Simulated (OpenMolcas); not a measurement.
# C8H8O (SMILES Oc1ccc(C=C)cc1), step by step

Aim: a single-point energy (HF/ANO-RCC-MB), then the energy (CASSCF(2,2)/ANO-RCC-VDZ), then the energy along one coordinate (CASPT2(2,2)/ANO-RCC-VDZ), then an energy scan (SC-NEVPT2(2,2)/ANO-RCC-VDZ), then an energy scan (MC-PDFT[tPBE](2,2)/ANO-RCC-VDZ) of C8H8O. 

Program for the calculation: OpenMolcas 26.06.

### Step 1. The system as given

The species is C8H8O (17 atoms), meant as a singlet with charge 0. SMILES: `Oc1ccc(C=C)cc1`. The coordinates come from a PBE0-D4/def2-TZVP relaxation. This is one conformer, not always the lowest.

Some bond lengths: O1–C2 1.355 Å, C2–C3 1.392 Å, C3–C4 1.381 Å, C4–C5 1.396 Å, C5–C6 1.461 Å, C6–C7 1.331 Å, C5–C8 1.396 Å, C2–C9 1.388 Å, C8–C9 1.382 Å, O1–H10 0.961 Å, C3–H11 1.086 Å, C4–H12 1.084 Å, C6–H13 1.088 Å, C7–H14 1.084 Å, C7–H15 1.083 Å, C8–H16 1.085 Å. Some angles: O1–C2–C3 122.5°, O1–C2–C9 117.9°, C3–C2–C9 119.6°, C2–C3–C4 120.2°, C3–C4–C5 121.3°, C4–C5–C6 123.3°, C4–C5–C8 117.4°, C6–C5–C8 119.3°, C5–C6–C7 127.6°, C5–C8–C9 122.0°.

### Step 2. A single-point energy at HF/ANO-RCC-MB (DKH2) (run 1)

Input file mol.xyz:

```xyz
17

O      2.804890    -0.793520     1.888500
C      1.685650    -0.477460     1.193700
C      1.650930    -0.452120    -0.197940
C      0.483310    -0.123120    -0.857410
C     -0.682120     0.189730    -0.156160
C     -1.940340     0.543240    -0.808620
C     -2.182260     0.624140    -2.114990
C     -0.621420     0.157410     1.238140
C      0.539340    -0.169810     1.913030
H      3.518460    -0.983320     1.273120
H      2.545830    -0.692150    -0.765140
H      0.482320    -0.110540    -1.941030
H     -2.757200     0.760770    -0.123600
H     -1.424410     0.423120    -2.864100
H     -3.163630     0.898570    -2.480830
H     -1.513500     0.396650     1.807940
H      0.574140    -0.191570     2.995380
```

Input file step1.input:

```
>>> EXPORT MOLCAS_PRINT=2
&GATEWAY
Coord = mol.xyz
Basis = ANO-RCC-MB
Group = NoSym
&SEWARD
&SCF
PrOrbitals = 0
&LOCALISATION
Occupied
Freeze
Pipek-Mezey
&LOCALISATION
FileOrb = $Project.LocOrb
Virtual
Pipek-Mezey
```

The run is started by

```sh
$ export MOLCAS_MEM=1860
$ pymolcas step1.input > step1.log
```

The log of the run:

```text
--- Start Module: gateway ---
[...]
--- Stop Module: gateway /rc=_RC_ALL_IS_WELL_ ---
[...]
      Basis functions           53
[...]
       Convergence after  11 Iterations
[...]
::    Total SCF energy                               -382.1742803247
[...]
      Total spin, S                                     0.0000000000
[...]
      Total electronic charge=   64.000000
      Total            charge=   -0.000000
[...]
      Dipole Moment (debye):
      Origin of the operator (angstrom)=    0.2525   -0.0723    0.2550
                   X=  3.7140E-01               Y= -8.6912E-02               Z= -1.4152E+00           Total=  1.4657E+00
      Quadrupole Moment (debye*angstrom):
[...]
--- Start Module: localisation ---
[...]
--- Stop Module: localisation /rc=_RC_ALL_IS_WELL_ ---
--- Start Module: localisation ---
[...]
--- Stop Module: localisation /rc=_RC_ALL_IS_WELL_ ---
[...]
```

It took 22 s on 1 thread of Intel Xeon Platinum 8259CL at 2.50GHz (Skylake/Cascade Lake), shared host; peak memory 0.41 GiB.

### Step 3. A single-point energy at CASSCF(2,2)/ANO-RCC-VDZ (DKH2, RICD fitting) (run 2)

mol.xyz is that of step 2.

Input file step2.input:

```
* C8H8O CASSCF

&gateway
 coord
 mol.xyz
 basis
 ANO-RCC-MB
 group
 NoSym

&seward

&rasscf
 fileorb
 $CurrDir/step1.LocOrb
 alter
 2
 1 26 32
 1 33 37
 spin
 1
 nactel
 2 0 0
 inactive
 31
 ras2
 2
 orblisting
 Nothing
>>> COPY $Project.RunFile RUNFIL1
>>> COPY $Project.RasOrb INPORB

&gateway
 coord
 mol.xyz
 basis
 ANO-RCC-VDZ
 group
 NoSym
 ricd

&seward
>>> COPY $Project.RunFile RUNFIL2

&expbas

&rasscf
 fileorb
 $Project.ExpOrb
 spin
 1
 nactel
 2 0 0
 inactive
 31
 ras2
 2
 orblisting
 Nothing
```

The run is started by

```sh
$ export MOLCAS_MEM=1860
$ pymolcas step2.input > step2.log
```

The log of the run:

```text
--- Start Module: gateway ---
[...]
--- Stop Module: gateway /rc=_RC_ALL_IS_WELL_ ---
[...]
      Basis functions           53
[...]
      Number of active orbitals                  2
[...]
      Spin quantum number                      0.0
[...]
      Active orbitals                            2
[...]
      Number of CSFs                             3
[...]
      Number of root(s) required                 1
[...]
      Convergence after 10 iterations
[...]
      printout of CI-coefficients larger than  0.05 for root  1
      energy=    -382.192368
      conf/sym  11     Coeff  Weight
             1  20   0.99477 0.98957
             3  02  -0.10212 0.01043
      Natural orbitals and occupation numbers for root  1
      sym 1:   1.979145   0.020855
      ************************************************************************************************************************
      *                                                    Final results                                                     *
[...]
::    RASSCF root number  1 Total energy:   -382.19236756
[...]
      Basis functions           97
[...]
--- Start Module: expbas ---
[...]
--- Stop Module: expbas /rc=_RC_ALL_IS_WELL_ ---
--- Start Module: rasscf ---
[...]
      Convergence after 16 iterations
[...]
      Natural orbitals and occupation numbers for root  1
      sym 1:   1.977217   0.022783
      ************************************************************************************************************************
      *                                                    Final results                                                     *
[...]
::    RASSCF root number  1 Total energy:   -382.57234699
[...]
      Total electronic charge=   64.000000
      Total            charge=   -0.000000
[...]
      Dipole Moment (debye):
      Origin of the operator (angstrom)=    0.2525   -0.0723    0.2550
                   X=  1.6781E-01               Y= -2.8065E-02               Z= -1.6687E+00           Total=  1.6774E+00
      Quadrupole Moment (debye*angstrom):
[...]
--- Stop Module: rasscf /rc=_RC_ALL_IS_WELL_ ---
[...]
```

It took 32 s on 1 thread of Intel Xeon Platinum 8259CL at 2.50GHz (Skylake/Cascade Lake), shared host; peak memory 0.41 GiB.

### Step 4. The energy along one coordinate at CASPT2(2,2)/ANO-RCC-VDZ (DKH2, RICD fitting, ipea shift 0.25 Eh, pt2 variant SS) (run 3)

Input file step3.input:

```
* C8H8O CASPT2
>>> COPY $CurrDir/step2.RasOrb $Project.RasOrb
>>> ForEach K in (1, 2, 3, 4, 5, 6, 7, 8, 9)

&GATEWAY
 COORD=$CurrDir/point$K.xyz
 BASIS=ANO-RCC-VDZ
 GROUP=NoSym
 RICD

&SEWARD

&RASSCF
 FILEORB=$Project.RasOrb
 SPIN=1
 NACTEL=2 0 0
 INACTIVE=31
 RAS2=2
 ORBLISTING=Nothing

&CASPT2
 IMAGINARY=0.2
 FROZEN=9
>>> EndDo
```

The run is started by

```sh
$ export MOLCAS_MEM=1860
$ pymolcas step3.input > step3.log
```

The log of the run:

```text
[...]
      Basis functions           97
[...]
      Number of active orbitals                  2
[...]
      Spin quantum number                      0.0
[...]
      Active orbitals                            2
[...]
      Number of CSFs                             3
[...]
      Number of root(s) required                 1
[...]
      Convergence after 16 iterations
[...]
      printout of CI-coefficients larger than  0.05 for root  1
      energy=    -382.556027
      conf/sym  11     Coeff  Weight
             1  20   0.99608 0.99218
             3  02  -0.08846 0.00782
      Natural orbitals and occupation numbers for root  1
      sym 1:   1.984351   0.015649
      ************************************************************************************************************************
      *                                                    Final results                                                     *
[...]
::    RASSCF root number  1 Total energy:   -382.55602691
[...]
      E2 (Variational):          -0.7928982978
[...]
::    CASPT2 Root  1     Total energy:   -383.34892521
[...]
      Convergence after 12 iterations
[...]
      Natural orbitals and occupation numbers for root  1
      sym 1:   1.977235   0.022765
      ************************************************************************************************************************
      *                                                    Final results                                                     *
[...]
      Convergence after 19 iterations
[...]
      Natural orbitals and occupation numbers for root  1
      sym 1:   1.784331   0.215669
      ************************************************************************************************************************
      *                                                    Final results                                                     *
[...]
      Convergence after 15 iterations
[...]
      Natural orbitals and occupation numbers for root  1
      sym 1:   1.594742   0.405258
      ************************************************************************************************************************
      *                                                    Final results                                                     *
[...]
      Convergence after 14 iterations
[...]
      Natural orbitals and occupation numbers for root  1
      sym 1:   1.350922   0.649078
      ************************************************************************************************************************
      *                                                    Final results                                                     *
[...]
::    RASSCF root number  1 Total energy:   -382.43837538
[...]
::    CASPT2 Root  1     Total energy:   -383.22299142
[...]
      Convergence after 11 iterations
[...]
      Natural orbitals and occupation numbers for root  1
      sym 1:   1.140786   0.859214
      ************************************************************************************************************************
      *                                                    Final results                                                     *
[...]
::    RASSCF root number  1 Total energy:   -382.43430380
[...]
      Dipole Moment (debye):
      Origin of the operator (angstrom)=   -1.1630    0.3042    1.4756
                   X= -1.5950E+00               Y=  4.5004E-01               Z= -9.7656E-01           Total=  1.9236E+00
      Quadrupole Moment (debye*angstrom):
[...]
      E2 (Variational):          -0.7817290834
      Total energy:            -383.2160328848
[...]
      Reference weight:           0.75684
[...]
::    CASPT2 Root  1     Total energy:   -383.21603288
[...]
```

Run time: 1.7 min. Hardware: 1 thread of Intel Xeon Platinum 8259CL at 2.50GHz (Skylake/Cascade Lake), shared host; peak memory 0.086 GiB.

The scan, from its lowest point:

```csv
H10–O1 (Å),energy (kJ/mol)
0.865,47.9
0.961,0.0
1.057,2.8
1.201,51.9
1.394,143.2
1.634,246.4
1.922,328.8
2.307,378.6
2.884,396.8
```

### Step 5. An energy scan at SC-NEVPT2(2,2)/ANO-RCC-VDZ (DKH2, RICD fitting, pt2 variant SC-NEVPT2) (run 4)

Input file step4.inp:

```
>>> COPY $CurrDir/step2.RasOrb $Project.RasOrb
>>> ForEach K in (1, 2, 3, 4, 5, 6, 7, 8, 9)
&GATEWAY
Coord = $CurrDir/point$K.xyz
Basis = ANO-RCC-VDZ
Group = NoSym
RICD
&SEWARD
&RASSCF
FileOrb = $Project.RasOrb
Spin = 1
Nactel = 2 0 0
Inactive = 31
Ras2 = 2
OrbListing = Nothing
&CASPT2
SC-NEVPT2
Frozen = 9
>>> EndDo
```

The run is started by

```sh
$ export MOLCAS_MEM=1860
$ pymolcas step4.inp > step4.log
```

The log of the run:

```text
--- Start Module: gateway ---
[...]
--- Stop Module: gateway /rc=_RC_ALL_IS_WELL_ ---
[...]
      Basis functions           97
[...]
      Number of active orbitals                  2
[...]
      Spin quantum number                      0.0
[...]
      Active orbitals                            2
[...]
      Number of CSFs                             3
[...]
      Number of root(s) required                 1
[...]
      Convergence after 16 iterations
[...]
      printout of CI-coefficients larger than  0.05 for root  1
      energy=    -382.556027
      conf/sym  11     Coeff  Weight
             1  20   0.99608 0.99218
             3  02  -0.08846 0.00782
      Natural orbitals and occupation numbers for root  1
      sym 1:   1.984351   0.015649
      ************************************************************************************************************************
      *                                                    Final results                                                     *
[...]
::    RASSCF root number  1 Total energy:   -382.55602691
[...]
      E2 (Variational):          -0.7945290182
[...]
::    SC-NEVPT2 Root  1     Total energy:   -383.35049733
[...]
      Convergence after 12 iterations
[...]
      Natural orbitals and occupation numbers for root  1
      sym 1:   1.977235   0.022765
      ************************************************************************************************************************
      *                                                    Final results                                                     *
[...]
      Convergence after 19 iterations
[...]
      Natural orbitals and occupation numbers for root  1
      sym 1:   1.784331   0.215669
      ************************************************************************************************************************
      *                                                    Final results                                                     *
[...]
      Convergence after 15 iterations
[...]
      Natural orbitals and occupation numbers for root  1
      sym 1:   1.594742   0.405258
      ************************************************************************************************************************
      *                                                    Final results                                                     *
[...]
      Convergence after 14 iterations
[...]
      Natural orbitals and occupation numbers for root  1
      sym 1:   1.350922   0.649078
      ************************************************************************************************************************
      *                                                    Final results                                                     *
[...]
::    RASSCF root number  1 Total energy:   -382.43837538
[...]
::    SC-NEVPT2 Root  1     Total energy:   -383.21918420
[...]
--- Start Module: rasscf ---
[...]
      Convergence after 11 iterations
[...]
      Natural orbitals and occupation numbers for root  1
      sym 1:   1.140786   0.859214
      ************************************************************************************************************************
      *                                                    Final results                                                     *
[...]
::    RASSCF root number  1 Total energy:   -382.43430380
[...]
      Total electronic charge=   64.000000
      Total            charge=   -0.000000
[...]
--- Stop Module: rasscf /rc=_RC_ALL_IS_WELL_ ---
[...]
      E2 (Variational):          -0.7782658910
      Total energy:            -383.2125696924
[...]
      Reference weight:           0.75444
[...]
::    SC-NEVPT2 Root  1     Total energy:   -383.21256969
[...]
```

Wall time 93 s (1 thread of Intel Xeon Platinum 8259CL at 2.50GHz (Skylake/Cascade Lake), shared host); peak memory 0.086 GiB.

The scan, from its lowest point:

| H10–O1 (Å) | energy (kJ/mol) |
| --- | --- |
| 0.865 | 49.6 |
| 0.961 | 0.0 |
| 1.057 | 1.8 |
| 1.201 | 50.9 |
| 1.394 | 145.3 |
| 1.634 | 255.2 |
| 1.922 | 343.3 |
| 2.307 | 394.4 |
| 2.884 | 411.7 |

### Step 6. An energy scan at MC-PDFT[tPBE](2,2)/ANO-RCC-VDZ (DKH2, RICD fitting) (run 5)

Input file step5.input:

```
>>> EXPORT MOLCAS_PRINT=2
>>> COPY $CurrDir/step2.RasOrb $Project.RasOrb
>>> ForEach K in (1, 2, 3, 4, 5, 6, 7, 8, 9)

&GATEWAY
  Coord=$CurrDir/point$K.xyz
  Basis=ANO-RCC-VDZ
  Group=NoSym
  RICD

&SEWARD

&RASSCF
  FileOrb=$Project.RasOrb
  Spin=1
  Nactel=2 0 0
  Inactive=31
  Ras2=2
  OrbListing=Nothing

&MCPDFT
  KSDFT=T:PBE
>>> EndDo
```

The run is started by

```sh
$ export MOLCAS_MEM=1860
$ pymolcas step5.input > step5.log
```

The log of the run:

```text
--- Start Module: gateway ---
[...]
--- Stop Module: gateway /rc=_RC_ALL_IS_WELL_ ---
[...]
      Basis functions           97
[...]
      Number of active orbitals                  2
[...]
      Spin quantum number                      0.0
[...]
      Active orbitals                            2
[...]
      Number of CSFs                             3
[...]
      Number of root(s) required                 1
[...]
      Convergence after 16 iterations
[...]
      printout of CI-coefficients larger than  0.05 for root  1
      energy=    -382.556027
      conf/sym  11     Coeff  Weight
             1  20   0.99608 0.99218
             3  02  -0.08846 0.00782
      Natural orbitals and occupation numbers for root  1
      sym 1:   1.984351   0.015649
      ************************************************************************************************************************
      *                                                    Final results                                                     *
[...]
::    RASSCF root number  1 Total energy:   -382.55602691
[...]
::    MCPDFT root number  1 Total energy:   -384.51797460
[...]
      Convergence after 12 iterations
[...]
      Natural orbitals and occupation numbers for root  1
      sym 1:   1.977235   0.022765
      ************************************************************************************************************************
      *                                                    Final results                                                     *
[...]
      Convergence after 19 iterations
[...]
      Natural orbitals and occupation numbers for root  1
      sym 1:   1.784331   0.215669
      ************************************************************************************************************************
      *                                                    Final results                                                     *
[...]
      Convergence after 15 iterations
[...]
      Natural orbitals and occupation numbers for root  1
      sym 1:   1.594742   0.405258
      ************************************************************************************************************************
      *                                                    Final results                                                     *
[...]
      Convergence after 14 iterations
[...]
      Natural orbitals and occupation numbers for root  1
      sym 1:   1.350922   0.649078
      ************************************************************************************************************************
      *                                                    Final results                                                     *
[...]
::    RASSCF root number  1 Total energy:   -382.43837538
[...]
::    MCPDFT root number  1 Total energy:   -384.36942672
[...]
      Convergence after 11 iterations
[...]
      Natural orbitals and occupation numbers for root  1
      sym 1:   1.140786   0.859214
      ************************************************************************************************************************
      *                                                    Final results                                                     *
[...]
::    RASSCF root number  1 Total energy:   -382.43430380
[...]
      Total electronic charge=   64.000000
      Total            charge=   -0.000000
[...]
      Dipole Moment (debye):
      Origin of the operator (angstrom)=   -1.1630    0.3042    1.4756
                   X= -1.5950E+00               Y=  4.5004E-01               Z= -9.7656E-01           Total=  1.9236E+00
      Quadrupole Moment (debye*angstrom):
[...]
::    MCPDFT root number  1 Total energy:   -384.36160994
[...]
```

Run time: 2 min. Hardware: 1 thread of Intel Xeon Platinum 8259CL at 2.50GHz (Skylake/Cascade Lake), shared host; peak memory 0.086 GiB.

The scan, from its lowest point:

| H10–O1 (Å) | energy (kJ/mol) |
| --- | --- |
| 0.865 | 44.9 |
| 0.961 | 0.0 |
| 1.057 | 5.6 |
| 1.201 | 59.1 |
| 1.394 | 158.0 |
| 1.634 | 274.8 |
| 1.922 | 374.0 |
| 2.307 | 435.0 |
| 2.884 | 455.5 |

### Step 7. Summary of results

| quantity | value |
| --- | --- |
| run 1, HF/ANO-RCC-MB: total energy | -382.17428 Eh |
| run 1, HF/ANO-RCC-MB: dipole moment | 1.47 D |
| run 1, HF/ANO-RCC-MB: HOMO energy | -9.47 eV |
| run 1, HF/ANO-RCC-MB: LUMO energy | 2.48 eV |
| run 1, HF/ANO-RCC-MB: HOMO–LUMO gap | 11.95 eV |
| run 2, CASSCF(2,2)/ANO-RCC-VDZ: total energy | -382.57235 Eh |
| run 2, CASSCF(2,2)/ANO-RCC-VDZ: dipole moment (CASSCF density) | 1.68 D |
| run 3, CASPT2(2,2)/ANO-RCC-VDZ: lowest energy of the scan | -383.36718 Eh |
| run 4, SC-NEVPT2(2,2)/ANO-RCC-VDZ: lowest energy of the scan | -383.36939 Eh |
| run 5, MC-PDFT[tPBE](2,2)/ANO-RCC-VDZ: lowest energy of the scan | -384.53509 Eh |

In words: Mulliken charges (run 1, HF/ANO-RCC-MB) run from -0.56 on O1 to +0.39 on H10.
